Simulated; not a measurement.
# KZnH: what a guessed cell relaxes into, part 3 of 3

Aim: relax a trial structure of KZnH and see where it ends.

DFT PBE, scalar-relativistic, plane waves, PAW.

### Step 4. Full relaxation

The end of the coarse run is made exact in the group found at a tolerance of 0.06 Å and reduced to its primitive cell.

Contents of input.yaml:

```yaml
crystal:
  lattice:
    - [4.2435319037, 0.0, 0.0]
    - [0.0, 4.2435319037, 0.0]
    - [0.0, 0.0, 7.3654472242]
  atoms:
    - { symbol: K, position: [0.0, 0.5, 0.2993258405] }
    - { symbol: K, position: [0.5, 0.0, 0.7006741595] }
    - { symbol: Zn, position: [0.0, 0.5, 0.8620788189] }
    - { symbol: Zn, position: [0.5, 0.0, 0.1379211811] }
    - { symbol: H, position: [0.0, 0.0, 0.0] }
    - { symbol: H, position: [0.5, 0.5, 0.0] }
basis:
  ecutwfc: 420
kpoints:
  mp_grid: { grid: [10, 10, 6] }
hamiltonian:
  xc: pbe
scf:
  occupations: { method: gaussian, width: 0.1 }
output:
  forces: true
  stress: true
  eigenvalues: true
relax:
  adjacent_minimum: "off"
  f_tol: 0.01
  max_steps: 80
  cell: { stress_tol: 0.05 }
```

On the command line:

```sh
dft run input.yaml --threads 1 --pin off --max-ram 2048MiB --backend cpu --events-out ev --progress --plain --runs-dir out
```

Output:

```text
Warning: RAYON_NUM_THREADS=1 ignored (pool sized by the plan → 1); use --threads N
Engine: dft, x86_64-unknown-linux-gnu
Pseudopotentials: kind: paw
Pseudopotential: K, paw, valence charge 9, recommended cutoff 420 eV (normal), K.paw
Pseudopotential: Zn, paw, valence charge 12, recommended cutoff 420 eV (normal), Zn.paw
Pseudopotential: H, paw, valence charge 1, recommended cutoff 420 eV (normal), H.paw
Functional definition: PBE
  parameter kappa = 0.804
  parameter beta = 0.06672455060314922
  exchange = pbe_x(kappa = kappa, mu = beta*pi^2/3)
  correlation = pbe_c(beta = beta)
Crystal: 6 atoms, lattice volume = 132.634 Å³
Basis set: ecut = 420 eV, 2585 PW (Γ), exchange–correlation on 60×60×100 points (8 copies of the dense FFT grid, shifted against one another)
Bands: 28, of which v1, the nominal top of the filled ones, is band 22 counted from 1 (21 counted from 0)
Symmetry: 16 space group operations
Space group: P4/nmm (ITA 129), of the structure as read, at distance tolerance 5.1e-5 Å
k-points: 84 of 600
Non-local potential: K, projectors of the file, l = 0: 3, l = 1: 2, l = 2: 2
Non-local potential: Zn, projectors of the file, l = 0: 2, l = 1: 2, l = 2: 3, l = 3: 1
Non-local potential: H, projectors of the file, l = 0: 2, l = 1: 1
PAW form: soft (Blöchl's): semilocal exchange-correlation on the pseudo side does not see the compensation charge
PAW one-centre angular grid: K, 110 points (default); XC on 64 Gauss nodes
PAW one-centre angular grid: Zn, 590 points (default); XC on 64 Gauss nodes
PAW one-centre angular grid: H, 110 points (default); XC on 64 Gauss nodes
Initial density: superposition of atomic densities (neutral atoms: chi_scale 0, normalization atom), corrected by the library's trained network
Initial wavefunctions: pseudopotential atomic-orbital guess
Functional: x = pbe(κ = 0.804, μ = 0.2195149727645171), c = pbe(β = 0.06672455060314922)
SCF iter   1: F=—  HF=-9744.007732 eV  |F-HF|=—  |Δ(HF+E_count)|=         —  Δρ=3.20e-3  dr2=2.54e-2  ethr=1.77e-3  ⟨swp⟩=6.8  Hψ=10532  notcnv=0
preconditioner: auto → LDOS  [metal: Δε(μ)=0.063 eV  Ē_g=11.120 eV  σ=0.100 eV  W_gap=0.33  n_scr=36 (ndim 8)  ℏωp=20.4 eV  f_vac=0.028  D(μ)=0.64/eV (n_scr^D=2)  β→1.0]
SCF iter   2: F=—  HF=-9744.010081 eV  |F-HF|=—  |Δ(HF+E_count)|=   2.35e-3  Δρ=4.85e-3  dr2=2.61e-2  ethr=5.78e-5  ⟨swp⟩=2.0  Hψ=5048  notcnv=0  defer=140
SCF iter   3: F=—  HF=-9744.002799 eV  |F-HF|=—  |Δ(HF+E_count)|=   7.28e-3  Δρ=2.55e-3  dr2=5.39e-3  ethr=5.78e-5  ⟨swp⟩=2.0  Hψ=3679  notcnv=0  defer=142
SCF iter   4: F=—  HF=-9743.999867 eV  |F-HF|=—  |Δ(HF+E_count)|=   2.93e-3  Δρ=3.23e-4  dr2=1.23e-4  ethr=1.22e-5  ⟨swp⟩=2.0  Hψ=3991  notcnv=0  defer=3
SCF iter   5: F=—  HF=-9743.999840 eV  |F-HF|=—  |Δ(HF+E_count)|=   2.78e-5  Δρ=1.01e-4  dr2=1.18e-5  ethr=2.79e-7  ⟨swp⟩=2.0  Hψ=3891  notcnv=0  defer=3
SCF iter   6: F=—  HF=-9743.999849 eV  |F-HF|=—  |Δ(HF+E_count)|=   9.29e-6  Δρ=1.99e-5  dr2=8.44e-7  ethr=2.69e-8  ⟨swp⟩=2.0  Hψ=3890  notcnv=0  defer=3
SCF iter   7: F=-9743.999849 eV  HF=-9743.999849 eV  |F-HF|=3.67e-8  |Δ(HF+E_count)|=   1.65e-7  Δρ=8.88e-6  dr2=5.67e-8  ethr=2.27e-10  ⟨swp⟩=6.9  Hψ=10938  notcnv=0
SCF 1 converged in 7 iterations: F = -9743.999849 eV  dr2 = 5.67e-8
relax step   1: F+E_penalty+E_count = -9743.99984901 eV  Δ(F+E_penalty+E_count) = +0.000e0 eV  max|allowed force component| = 1.119e-1 eV/Å  Δτ_max = 0.0000 Å  P = +0.315 GPa  Ω = 132.634 Å³  (7 SCF iters, dr2 threshold 1.00e-7 eV, accepted)
Crystal: 6 atoms, lattice volume = 134.323 Å³
Basis set: ecut = 420 eV, 2633 PW (Γ), exchange–correlation on 60×60×100 points (8 copies of the dense FFT grid, shifted against one another)
Initial density: handed on by an earlier stage of this run
Initial wavefunctions: those handed on with the density
iter 1 solved again at ethr=6.03e-5 eV; its pass at ethr=3.10e-3 eV (dr2=2.66e-2 eV) is discarded
SCF iter   1: F=—  HF=-9744.016301 eV  |F-HF|=—  |Δ(HF+E_count)|=         —  Δρ=3.31e-3  dr2=2.66e-2  ethr=6.03e-5  ⟨swp⟩=1.0  Hψ=12620  notcnv=0
preconditioner: auto → Kerker (q_TF=auto, 2.265 Å⁻¹)  [metal: Δε(μ)=0.089 eV  Ē_g=11.071 eV  σ=0.100 eV  W_gap=0.46  n_scr=36 (ndim 8)  ℏωp=20.3 eV  f_vac=0.049  D(μ)=0.44/eV (n_scr^D=0)]
SCF iter   2: F=—  HF=-9744.011046 eV  |F-HF|=—  |Δ(HF+E_count)|=   5.26e-3  Δρ=1.63e-3  dr2=9.93e-3  ethr=6.03e-5  ⟨swp⟩=1.0  Hψ=2352  notcnv=0
preconditioner: auto → Resta (q_TF=auto, 2.265 Å⁻¹)  ε∞=4.4  [insulator: Δε(μ)=0.105 eV  Ē_g=11.067 eV  σ=0.100 eV  W_gap=0.52  n_scr=36 (ndim 8)  ℏωp=20.3 eV  f_vac=0.048  D(μ)=0.38/eV (n_scr^D=0)  ε∞_Penn≈4.4]
SCF iter   3: F=—  HF=-9744.008795 eV  |F-HF|=—  |Δ(HF+E_count)|=   2.25e-3  Δρ=5.67e-4  dr2=3.54e-4  ethr=2.26e-5  ⟨swp⟩=2.0  Hψ=3505  notcnv=0
SCF iter   4: F=—  HF=-9744.008853 eV  |F-HF|=—  |Δ(HF+E_count)|=   5.74e-5  Δρ=5.13e-4  dr2=2.35e-4  ethr=8.04e-7  ⟨swp⟩=2.0  Hψ=3528  notcnv=0
SCF iter   5: F=—  HF=-9744.008718 eV  |F-HF|=—  |Δ(HF+E_count)|=   1.35e-4  Δρ=8.99e-5  dr2=1.15e-5  ethr=5.35e-7  ⟨swp⟩=2.0  Hψ=3401  notcnv=0
SCF iter   6: F=—  HF=-9744.008724 eV  |F-HF|=—  |Δ(HF+E_count)|=   5.62e-6  Δρ=2.06e-5  dr2=9.65e-7  ethr=2.62e-8  ⟨swp⟩=2.0  Hψ=4008  notcnv=0
SCF iter   7: F=-9744.008724 eV  HF=-9744.008724 eV  |F-HF|=3.62e-8  |Δ(HF+E_count)|=   4.00e-7  Δρ=4.49e-6  dr2=5.24e-8  ethr=1.36e-9  ⟨swp⟩=5.8  Hψ=10185  notcnv=0
SCF 2 converged in 7 iterations: F = -9744.008724 eV  dr2 = 5.24e-8
relax step   2: F+E_penalty+E_count = -9744.00872409 eV  Δ(F+E_penalty+E_count) = -8.875e-3 eV  max|allowed force component| = 1.845e-2 eV/Å  Δτ_max = 0.0515 Å  P = +0.112 GPa  Ω = 134.323 Å³  energy of the carried Pulay correction = -4.568e-4 eV  (7 SCF iters, dr2 threshold 6.00e-7 eV, accepted)
Crystal: 6 atoms, lattice volume = 135.701 Å³
Basis set: ecut = 420 eV, 2657 PW (Γ), exchange–correlation on 60×60×100 points (8 copies of the dense FFT grid, shifted against one another)
iter 1 solved again at ethr=4.49e-5 eV; its pass at ethr=3.10e-3 eV (dr2=1.98e-2 eV) is discarded
SCF iter   1: F=—  HF=-9744.017211 eV  |F-HF|=—  |Δ(HF+E_count)|=         —  Δρ=2.32e-3  dr2=1.95e-2  ethr=4.49e-5  ⟨swp⟩=1.0  Hψ=12897  notcnv=0
preconditioner: auto → Resta (q_TF=auto, 2.261 Å⁻¹)  ε∞=4.3  [insulator: Δε(μ)=0.134 eV  Ē_g=11.059 eV  σ=0.100 eV  W_gap=0.64  n_scr=36 (ndim 8)  ℏωp=20.2 eV  f_vac=0.053  D(μ)=0.28/eV (n_scr^D=0)  ε∞_Penn≈4.3]
SCF iter   2: F=—  HF=-9744.012516 eV  |F-HF|=—  |Δ(HF+E_count)|=   4.70e-3  Δρ=8.24e-4  dr2=1.97e-3  ethr=4.43e-5  ⟨swp⟩=2.4  Hψ=3355  notcnv=0
SCF iter   3: F=—  HF=-9744.012038 eV  |F-HF|=—  |Δ(HF+E_count)|=   4.77e-4  Δρ=3.70e-4  dr2=1.03e-4  ethr=4.48e-6  ⟨swp⟩=2.0  Hψ=3528  notcnv=0
SCF iter   4: F=—  HF=-9744.012015 eV  |F-HF|=—  |Δ(HF+E_count)|=   2.34e-5  Δρ=1.42e-4  dr2=3.13e-5  ethr=2.33e-7  ⟨swp⟩=2.0  Hψ=3437  notcnv=0
SCF iter   5: F=—  HF=-9744.012017 eV  |F-HF|=—  |Δ(HF+E_count)|=   2.45e-6  Δρ=5.92e-5  dr2=5.29e-6  ethr=7.11e-8  ⟨swp⟩=2.0  Hψ=3147  notcnv=0
SCF iter   6: F=—  HF=-9744.012018 eV  |F-HF|=—  |Δ(HF+E_count)|=   1.01e-6  Δρ=1.33e-5  dr2=3.41e-7  ethr=1.20e-8  ⟨swp⟩=3.0  Hψ=4208  notcnv=0
SCF iter   7: F=-9744.012019 eV  HF=-9744.012019 eV  |F-HF|=8.95e-9  |Δ(HF+E_count)|=   2.11e-7  Δρ=2.49e-6  dr2=1.30e-8  ethr=3.29e-10  ⟨swp⟩=5.3  Hψ=10161  notcnv=0
SCF 3 converged in 7 iterations: F = -9744.012019 eV  dr2 = 1.30e-8
relax step   3: F+E_penalty+E_count = -9744.01201863 eV  Δ(F+E_penalty+E_count) = -3.295e-3 eV  max|allowed force component| = 2.159e-2 eV/Å  Δτ_max = 0.0301 Å  P = -0.029 GPa  Ω = 135.701 Å³  energy of the carried Pulay correction = -8.251e-4 eV  (7 SCF iters, dr2 threshold 1.45e-7 eV, accepted)
[... 12 lines left out ...]
relax step   4: F+E_penalty+E_count = -9744.01663210 eV  Δ(F+E_penalty+E_count) = -4.613e-3 eV  max|allowed force component| = 2.875e-2 eV/Å  Δτ_max = 0.0477 Å  P = +0.017 GPa  Ω = 134.960 Å³  energy of the carried Pulay correction = -6.275e-4 eV  (7 SCF iters, dr2 threshold 2.45e-7 eV, accepted)
[... 12 lines left out ...]
relax step   5: F+E_penalty+E_count = -9744.01852853 eV  Δ(F+E_penalty+E_count) = -1.896e-3 eV  max|allowed force component| = 6.989e-3 eV/Å  Δτ_max = 0.0452 Å  P = +0.037 GPa  Ω = 135.534 Å³  energy of the carried Pulay correction = -7.808e-4 eV  (7 SCF iters, dr2 threshold 7.36e-8 eV, accepted)
[... 11 lines left out ...]
relax step   6: F+E_penalty+E_count = -9744.01855803 eV  Δ(F+E_penalty+E_count) = -2.950e-5 eV  max|allowed force component| = 3.093e-3 eV/Å  Δτ_max = 0.0077 Å  P = +0.000 GPa  Ω = 135.947 Å³  energy of the carried Pulay correction = -8.904e-4 eV  (6 SCF iters, dr2 threshold 2.56e-8 eV, accepted)
Basis set: ecut = 420 eV, 2623 PW (Γ), exchange–correlation on 60×60×96 points (8 copies of the dense FFT grid, shifted against one another)
Initial wavefunctions: pseudopotential atomic-orbital guess (no wavefunctions were taken with the density)
iter 1 solved again at ethr=9.81e-7 eV; its pass at ethr=3.10e-3 eV (dr2=4.32e-4 eV) is discarded
SCF iter   1: F=—  HF=-9744.016047 eV  |F-HF|=—  |Δ(HF+E_count)|=         —  Δρ=3.72e-4  dr2=6.43e-6  ethr=9.81e-7  ⟨swp⟩=2.6  Hψ=15664  notcnv=0
preconditioner: auto → Resta (q_TF=auto, 2.261 Å⁻¹)  ε∞=4.3  [insulator: Δε(μ)=0.176 eV  Ē_g=11.033 eV  σ=0.100 eV  W_gap=0.77  n_scr=28 (ndim 8)  ℏωp=20.1 eV  f_vac=0.052  D(μ)=0.15/eV (n_scr^D=0)  ε∞_Penn≈4.3]
SCF iter   2: F=—  HF=-9744.018835 eV  |F-HF|=—  |Δ(HF+E_count)|=   2.79e-3  Δρ=1.89e-4  dr2=1.53e-6  ethr=1.46e-8  ⟨swp⟩=2.0  Hψ=4036  notcnv=0
SCF iter   3: F=—  HF=-9744.019690 eV  |F-HF|=—  |Δ(HF+E_count)|=   8.54e-4  Δρ=4.88e-5  dr2=2.35e-7  ethr=3.48e-9  ⟨swp⟩=2.0  Hψ=3544  notcnv=0
SCF iter   4: F=—  HF=-9744.019745 eV  |F-HF|=—  |Δ(HF+E_count)|=   5.49e-5  Δρ=1.41e-5  dr2=5.73e-8  ethr=5.34e-10  ⟨swp⟩=2.0  Hψ=3529  notcnv=0
SCF iter   5: F=—  HF=-9744.019748 eV  |F-HF|=—  |Δ(HF+E_count)|=   2.97e-6  Δρ=4.31e-6  dr2=8.63e-9  ethr=1.30e-10  ⟨swp⟩=2.0  Hψ=3267  notcnv=0
SCF iter   6: F=—  HF=-9744.019748 eV  |F-HF|=—  |Δ(HF+E_count)|=   3.13e-7  Δρ=8.70e-7  dr2=1.35e-9  ethr=1.96e-11  ⟨swp⟩=2.0  Hψ=3529  notcnv=0
SCF iter   7: F=—  HF=-9744.019748 eV  |F-HF|=—  |Δ(HF+E_count)|=   9.31e-9  Δρ=2.21e-7  dr2=1.30e-10  ethr=3.07e-12  ⟨swp⟩=2.1  Hψ=2824  notcnv=0
SCF iter   8: F=-9744.019748 eV  HF=-9744.019748 eV  |F-HF|=1.82e-12  |Δ(HF+E_count)|=  1.09e-10  Δρ=4.14e-8  dr2=2.07e-12  ethr=1.00e-12  ⟨swp⟩=4.0  Hψ=7867  notcnv=0
SCF 7 converged in 8 iterations: F = -9744.019748 eV  dr2 = 2.07e-12
relax step   7: F+E_penalty+E_count = -9744.01974812 eV  Δ(F+E_penalty+E_count) = -1.190e-3 eV  max|allowed force component| = 3.054e-3 eV/Å  Δτ_max = 0.0000 Å  P = +0.007 GPa  Ω = 135.947 Å³  stress off target by 1.07e-2 GPa  SCF on the basis re-selected at this cell (its energy is not comparable with the rows above)  (8 SCF iters)
basis re-selected at this cell: Δ(F+E_penalty+E_count) = -1.190e-3 eV, ΔP = +0.006 GPa vs the last step (what re-selecting the basis moved, of the pressure what is left beyond the Pulay correction that the steps carried, after the strain that the cell walked since its last selection, with what the two solves' SCF thresholds leave and, on support functions, any second-order correction that the steps lacked; it is no measure of the basis error at this ecutwfc). The dense FFT grid was sized anew with the basis: this SCF ran on 30×30×48 points, the steps before it on 30×30×50, so part of this shift can come from that change (see relax.cell in the input reference). This SCF's stress stands 1.07e-2 GPa from its target on what of the cell is left free (relax.cell.stress_tol is 5.00e-2 GPa) and its largest allowed force component is 3.05e-3 eV/Å (relax.f_tol is 1.00e-2 eV/Å): within both
SCF converged after 8 iterations
Free energy (F): -9744.019748 eV
Harris-Foulkes:  -9744.019748 eV  (|F-HF|=1.82e-12)
Internal energy: -9744.019010 eV  (E = F + TS)
E sigma→0 (E₀):  -9744.019379 eV
Entropy (-TS):   -0.000738 eV (-0.123 meV/atom)
Fermi energy:    4.584246 eV
--- Per-component energies (eV) ---
  E_band       = -259.365894
  E_kinetic    = 792.799147
  E_local      = -5398.787119  (includes V_loc(G=0)·N_el)
  E_nonlocal   = 1251.360389
  E_hartree    = 2196.441465
  E_xc         = -559.928226
  E_vxc        = -452.733556  (∫ρ·V_xc dr)
  E_paw        = -5215.483038  (= ΣΔE_a)
  E_vpaw       = -844.884800  (= ΣTr[D̂ρ^β])
  E_aug_tail   = -0.002835  (compensation charges beyond the density's cutoff)
  E_ewald      = -2810.418793
  E_smearing   = -0.000738  (= −TS)
  E_closure    = -0.000000  (closes the sum)
  Σ components = -9744.019748   (vs F -9744.019748, Δ=0.00e0)
--- Forces (eV/Å), atoms counted from 1 ---
  atom   1  K     -0.00000000     0.00000000     0.00192163
  atom   2  K     -0.00000000    -0.00000000    -0.00192163
  atom   3  Zn     0.00000000     0.00000000    -0.00305411
  atom   4  Zn    -0.00000000    -0.00000000     0.00305411
  atom   5  H      0.00000000    -0.00000000     0.00000000
  atom   6  H     -0.00000000     0.00000000    -0.00000000
  max |Σ_I F_I| component: 1.73e-18 eV/Å
--- Stress (GPa, compression-positive) ---
        0.010722       0.000000      -0.000000
        0.000000       0.010722      -0.000000
       -0.000000      -0.000000      -0.001911
  P = ⅓ Tr σ = 0.0065 GPa (0.065 kbar)
--- Band table (eV; the first three rows and the last of 84) ---
  k-point 0: bands = ["-26.5341", "-26.5239", "-10.1354", "-10.0402", "-10.0402", "-10.0206", "-10.0027", "-10.0027", "-2.4288", "-2.2976", "-2.2969", "-2.2963", "-2.2858", "-2.2858", "-2.2751", "-2.2488", "-2.2235", "-2.2235", "-1.9097", "1.6483", "3.2371", "3.2457", "6.9297", "6.9297", "8.3691", "8.5614", "8.6093", "8.8159"]
  k-point 1: bands = ["-26.5338", "-26.5241", "-10.1292", "-10.0392", "-10.0392", "-10.0282", "-10.0037", "-10.0037", "-2.4285", "-2.2996", "-2.2968", "-2.2931", "-2.2854", "-2.2854", "-2.2754", "-2.2489", "-2.2236", "-2.2236", "-1.8783", "1.4845", "3.2406", "3.4949", "6.9148", "6.9148", "7.3831", "8.1943", "9.2767", "9.3643"]
  k-point 2: bands = ["-26.5333", "-26.5247", "-10.1126", "-10.0477", "-10.0370", "-10.0370", "-10.0059", "-10.0059", "-2.4279", "-2.3003", "-2.2966", "-2.2898", "-2.2847", "-2.2847", "-2.2759", "-2.2490", "-2.2238", "-2.2238", "-1.8118", "1.2179", "3.2476", "4.0213", "6.3840", "6.8859", "6.8859", "7.8877", "9.2881", "9.2881"]
  k-point 83: bands = ["-26.5210", "-26.5210", "-10.1228", "-10.1228", "-10.0823", "-10.0823", "-10.0544", "-10.0544", "-2.3805", "-2.3805", "-2.2949", "-2.2949", "-2.2466", "-2.2466", "-2.2319", "-2.2319", "-2.2227", "-2.2227", "1.1613", "1.1613", "1.8103", "1.8103", "5.8491", "5.8491", "6.3516", "6.3516", "8.3179", "8.3179"]
--- Relaxed structure (6 steps of the walk, 6 accepted, 1 SCFs on fresh bases) ---
  F+E_penalty+E_count = -9744.01974812 eV   max|allowed force component| = 3.054e-3 eV/Å   (the final SCF, on the basis selected at the relaxed cell)
  cell:  # Å, volume = 135.9467 Å³
    - [4.370475380115457, 9.928412663791075e-34, -4.8878325297133656e-33]
    - [-1.6902089654625413e-34, 4.370475380115457, 2.604173813453397e-34]
    - [-7.927444606030065e-33, 4.520033128279425e-34, 7.117235050431005]
  atoms:
    - { symbol: K, position: [1.1629793919219072e-33, 0.5000000000000001, 0.2898082453580544] }
    - { symbol: K, position: [0.5000000000000001, 3.782089204804449e-36, 0.7101917546419457] }
    - { symbol: Zn, position: [-1.1516320269006374e-33, 0.5000000000000001, 0.8394238797091509] }
    - { symbol: Zn, position: [0.5000000000000001, -7.564178409608836e-36, 0.16057612029084917] }
    - { symbol: H, position: [1.3048136472832997e-34, -1.8910446024022157e-36, 2.1790144867910828e-35] }
    - { symbol: H, position: [0.5000000000000001, 0.5000000000000001, 4.79383187094038e-35] }
```

Run time: 2.6 min. Hardware: 1 thread of Intel Xeon Platinum 8375C at 2.90GHz (Ice Lake), shared host; peak memory 0.58 GiB.

Step by step:

| step | energy from step 1 (eV/cell) | largest force component (eV/Å) | pressure (GPa) | volume (Å³) |
| --- | --- | --- | --- | --- |
| 1 | 0.0000 | 0.1119 | 0.31 | 132.63 |
| 2 | -0.0089 | 0.0184 | 0.11 | 134.32 |
| 3 | -0.0122 | 0.0216 | -0.03 | 135.70 |
| 4 | -0.0168 | 0.0287 | 0.02 | 134.96 |
| 5 | -0.0187 | 0.0070 | 0.04 | 135.53 |
| 6 | -0.0187 | 0.0031 | 0.00 | 135.95 |
| 7 | -0.0199 | 0.0031 | 0.01 | 135.95 |

Step 1 is the start. Step 7 repeats the geometry before it on a plane-wave basis chosen anew for that cell, so its energy need not be comparable with the rows above.

|  | before | after | change |
| --- | --- | --- | --- |
| a (Å) | 4.244 | 4.370 | +3.0 % |
| b (Å) | 4.244 | 4.370 | +3.0 % |
| c (Å) | 7.365 | 7.117 | -3.4 % |
| volume (Å³/atom) | 22.11 | 22.66 | +2.5 % |
| shortest distance (Å) | 2.352 | 2.466 | +4.8 % |
| space group (0.01 Å) | P4/nmm | P4/nmm | same |

The run keeps the 16 symmetry operations of the start, so it could not have lowered the symmetry.

### Step 5. Outcome

The summary covers parts 1 to 3. Changes of volume or cell count from the first structure of part 1.

```
                                                              quantity                                                                      value
                                symmetry at the end (tolerance 0.02 Å)                                               space group P4/nmm (No. 129)
                                                     conventional cell  a = 4.370 Å, b = 4.370 Å, c = 7.117 Å, α = 90.00°, β = 90.00°, γ = 90.00°
                                                                volume                                                              22.66 Å³/atom
energy over the elements (uncorrected; H, N, O, F and Cl as molecules)                                                              +0.23 eV/atom
                                                       gap on the mesh                                                                    0.17 eV
```

What this shows: The space group P4/nmm (No. 129) is kept, and the volume per atom grows by 36.3 % from the first guess. The formation energy is positive, so the separate elements lie lower. No finished test with a distortion of lower symmetry is shown, so the end may be a saddle point.
